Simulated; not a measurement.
# Rb3Cl2: one candidate structure, part 2 of 2

Aim: relax Rb3Cl2 from this start, anti-La2O3 type (P321, No. 150), and see where it ends.

DFT PBE, scalar-relativistic, plane waves, PAW. Earlier steps stand in the parts before.

**4. Rough relaxation on the coarse mesh**

input.yaml

```yaml
crystal:
  lattice:
    - [8.2309518905, 0.0, 0.0]
    - [-4.1154759453, 7.1282134345, 0.0]
    - [0.0, 0.0, 4.257745265]
  atoms:
    - { symbol: Rb, position: [0.3711855039, 0.3711855039, 0.5] }
    - { symbol: Rb, position: [0.6288144961, 0.0, 0.5] }
    - { symbol: Rb, position: [0.0, 0.6288144961, 0.5] }
    - { symbol: Cl, position: [0.3333333333, 0.6666666667, 0.0] }
    - { symbol: Cl, position: [0.6666666667, 0.3333333333, 0.0] }
basis:
  ecutwfc: 420
kpoints:
  mp_grid: { grid: [3, 3, 4] }
hamiltonian:
  xc: pbe
scf:
  occupations: { method: gaussian, width: 0.1 }
  lower_state_search: "off"
output:
  forces: true
  stress: true
  eigenvalues: true
relax:
  adjacent_minimum: "off"
  f_tol: 0.04
  max_steps: 70
  cell: { stress_tol: 0.4 }
```

Started as:

```console
$ dft run input.yaml --threads 1 --pin off --max-ram 2560MiB --backend cpu --events-out ev --progress --plain --runs-dir out
```

The program printed (excerpt; [...] marks lines left out):

```text
Warning: RAYON_NUM_THREADS=1 ignored (pool sized by the plan → 1); use --threads N
[...]
Pseudopotentials: kind: paw
Pseudopotential: Rb, paw, valence charge 9, recommended cutoff 420 eV (normal), Rb.paw
Pseudopotential: Cl, paw, valence charge 7, recommended cutoff 420 eV (normal), Cl.paw
Functional definition: PBE
[...]
Crystal: 5 atoms, lattice volume = 249.810 Å³
Basis set: ecut = 420 eV, 4893 PW (Γ), exchange–correlation on 120×120×60 points (8 copies of the dense FFT grid, shifted against one another)
Bands: 26, of which v1, the nominal top of the filled ones, is band 21 counted from 1 (20 counted from 0)
Symmetry: 12 space group operations
Space group: P-62m (ITA 189), of the structure as read, at distance tolerance 6.3e-5 Å
k-points: 9 of 36 (time reversal used)
[...]
--- Stress (GPa, compression-positive) ---
       -0.037120       0.000000       0.000000
        0.000000      -0.037120       0.000000
        0.000000       0.000000       0.094712
  P = ⅓ Tr σ = 0.0068 GPa (0.068 kbar)
--- Band table (eV; the first three rows and the last of 9) ---
[... band rows left out ...]
[...]
--- Relaxed structure (1 steps of the walk, 1 accepted, 1 SCFs on fresh bases) ---
  F+E_penalty+E_count = -11968.40310057 eV   max|allowed force component| = 8.429e-3 eV/Å   (the final SCF, on the basis selected at the relaxed cell)
  cell:  # Å, volume = 249.8104 Å³
    - [8.230951890499682, 2.886742634278919e-11, 0.0]
    - [-4.115475945274841, 7.128213434485842, 0.0]
    - [0.0, 0.0, 4.257745265]
  atoms:
    - { symbol: Rb, position: [0.37118550390000005, 0.3711855039, 0.5] }
    - { symbol: Rb, position: [0.6288144961000001, -4.0389678347315804e-28, 0.5] }
    - { symbol: Rb, position: [0.0, 0.6288144961000001, 0.5] }
    - { symbol: Cl, position: [0.33333333333333326, 0.6666666666666666, 0.0] }
    - { symbol: Cl, position: [0.6666666666666666, 0.3333333333333333, 0.0] }
```

Wall time 11 s (1 thread of Intel Xeon Platinum 8375C at 2.90GHz (Ice Lake), shared host); peak memory 0.46 GiB.

The steps of the relaxation:

```
step  energy from step 1 (eV/cell)  largest force component (eV/Å)  pressure (GPa)  volume (Å³)
   1                        0.0000                          0.0084            0.01       249.81
   2                        0.0000                          0.0084            0.01       249.81
```

Step 1 is the start. Step 2 repeats the geometry before it on a plane-wave basis chosen anew for that cell, so its energy need not be comparable with the rows above.

|  | before | after | change |
| --- | --- | --- | --- |
| a (Å) | 8.231 | 8.231 | 0.0 % |
| b (Å) | 8.231 | 8.231 | 0.0 % |
| c (Å) | 4.258 | 4.258 | 0.0 % |
| volume (Å³/atom) | 49.96 | 49.96 | 0.0 % |
| shortest distance (Å) | 3.362 | 3.362 | 0.0 % |
| space group (0.01 Å) | P-62m | P-62m | same |

The run keeps the 12 symmetry operations of the start, so it could not have lowered the symmetry.

**5. The relaxation**

Edit input.yaml of step 4 so:

```diff
@@ -3,3 +3,3 @@
     - [8.2309518905, 0.0, 0.0]
-    - [-4.1154759453, 7.1282134345, 0.0]
+    - [-4.1154759452, 7.1282134345, 0.0]
     - [0.0, 0.0, 4.257745265]
@@ -14,3 +14,3 @@
 kpoints:
-  mp_grid: { grid: [3, 3, 4] }
+  mp_grid: { grid: [6, 6, 10] }
 hamiltonian:
@@ -19,3 +19,2 @@
   occupations: { method: gaussian, width: 0.1 }
-  lower_state_search: "off"
 output:
@@ -26,4 +25,4 @@
   adjacent_minimum: "off"
-  f_tol: 0.04
-  max_steps: 70
-  cell: { stress_tol: 0.4 }
+  f_tol: 0.01
+  max_steps: 80
+  cell: { stress_tol: 0.05 }
```

Started as:

```console
$ dft run input.yaml --threads 1 --pin off --max-ram 2560MiB --backend cpu --events-out ev --progress --plain --runs-dir out
```

The program printed (excerpt; [...] marks lines left out):

```text
Warning: RAYON_NUM_THREADS=1 ignored (pool sized by the plan → 1); use --threads N
[...]
Pseudopotentials: kind: paw
Pseudopotential: Rb, paw, valence charge 9, recommended cutoff 420 eV (normal), Rb.paw
Pseudopotential: Cl, paw, valence charge 7, recommended cutoff 420 eV (normal), Cl.paw
Functional definition: PBE
[...]
Crystal: 5 atoms, lattice volume = 249.810 Å³
Basis set: ecut = 420 eV, 4893 PW (Γ), exchange–correlation on 120×120×60 points (8 copies of the dense FFT grid, shifted against one another)
Bands: 26, of which v1, the nominal top of the filled ones, is band 21 counted from 1 (20 counted from 0)
Symmetry: 12 space group operations
Space group: P-62m (ITA 189), of the structure as read, at distance tolerance 6.3e-5 Å
k-points: 42 of 360 (time reversal used)
[...]
       -0.000000      -0.006979       0.000000
        0.000000       0.000000      -0.006652
  P = ⅓ Tr σ = -0.0069 GPa (-0.069 kbar)
--- Band table (eV; the first three rows and the last of 42) ---
[... band rows left out ...]
[...]
--- Relaxed structure (3 steps of the walk, 3 accepted, 1 SCFs on fresh bases) ---
  F+E_penalty+E_count = -11968.43009012 eV   max|allowed force component| = 1.372e-3 eV/Å   (the final SCF, on the basis selected at the relaxed cell)
  cell:  # Å, volume = 247.8675 Å³
    - [8.203026220604587, -2.876948553143094e-11, 0.0]
    - [-4.101513110277378, 7.104029094967809, 0.0]
    - [0.0, 0.0, 4.253444591289918]
  atoms:
    - { symbol: Rb, position: [0.3665626820583297, 0.36656268205832965, 0.49999999999999994] }
    - { symbol: Rb, position: [0.6334373179416702, 2.381798396069393e-19, 0.49999999999999994] }
    - { symbol: Rb, position: [1.1102230246251565e-16, 0.6334373179416702, 0.49999999999999994] }
    - { symbol: Cl, position: [0.33333333333333326, 0.6666666666666665, 0.0] }
    - { symbol: Cl, position: [0.6666666666666666, 0.3333333333333333, 0.0] }
```

Wall time 89 s (1 thread of Intel Xeon Platinum 8375C at 2.90GHz (Ice Lake), shared host); peak memory 0.6 GiB.

The steps of the relaxation:

```csv
step,energy from step 1 (eV/cell),largest force component (eV/Å),pressure (GPa),volume (Å³)
1,0.0000,0.0155,0.00,249.81
2,-0.0006,0.0083,-0.01,249.02
3,-0.0009,0.0014,-0.01,247.87
4,-0.0009,0.0014,-0.01,247.87
```

Step 1 is the start. Step 4 repeats the geometry before it on a plane-wave basis chosen anew for that cell, so its energy need not be comparable with the rows above.

|  | before | after | change |
| --- | --- | --- | --- |
| a (Å) | 8.231 | 8.203 | -0.3 % |
| b (Å) | 8.231 | 8.203 | -0.3 % |
| c (Å) | 4.258 | 4.253 | -0.1 % |
| volume (Å³/atom) | 49.96 | 49.57 | -0.8 % |
| shortest distance (Å) | 3.362 | 3.366 | +0.1 % |
| space group (0.01 Å) | P-62m | P-62m | same |

The run keeps the 12 symmetry operations of the start, so it could not have lowered the symmetry.

**6. Results**

The summary covers parts 1 to 2. Changes of volume or cell count from the first structure of part 1.

Formation energies count from the elements, computed with the same settings in runs not shown here.

| quantity | value |
| --- | --- |
| cell | a = 8.203 Å, b = 8.203 Å, c = 4.253 Å, α = 90.00°, β = 90.00°, γ = 120.00° |
| space group | P-62m (No. 189) |
| volume | 49.57 Å³/atom |
| gap on the mesh | none (metal) |
| formation energy from the elements | -1.498 eV/atom |

In words: The structure ended in another space group than at the start: P321 to P-62m. With -1.50 eV/atom it lies under the elements, which doesn't yet make it stable against other compounds of them. Spin polarisation is off in the runs that give these values; a magnetic solution could lie lower. Where forces pass 15 eV/Å atoms stand far too close, the PAW spheres overlap strongly and those numbers are rough.
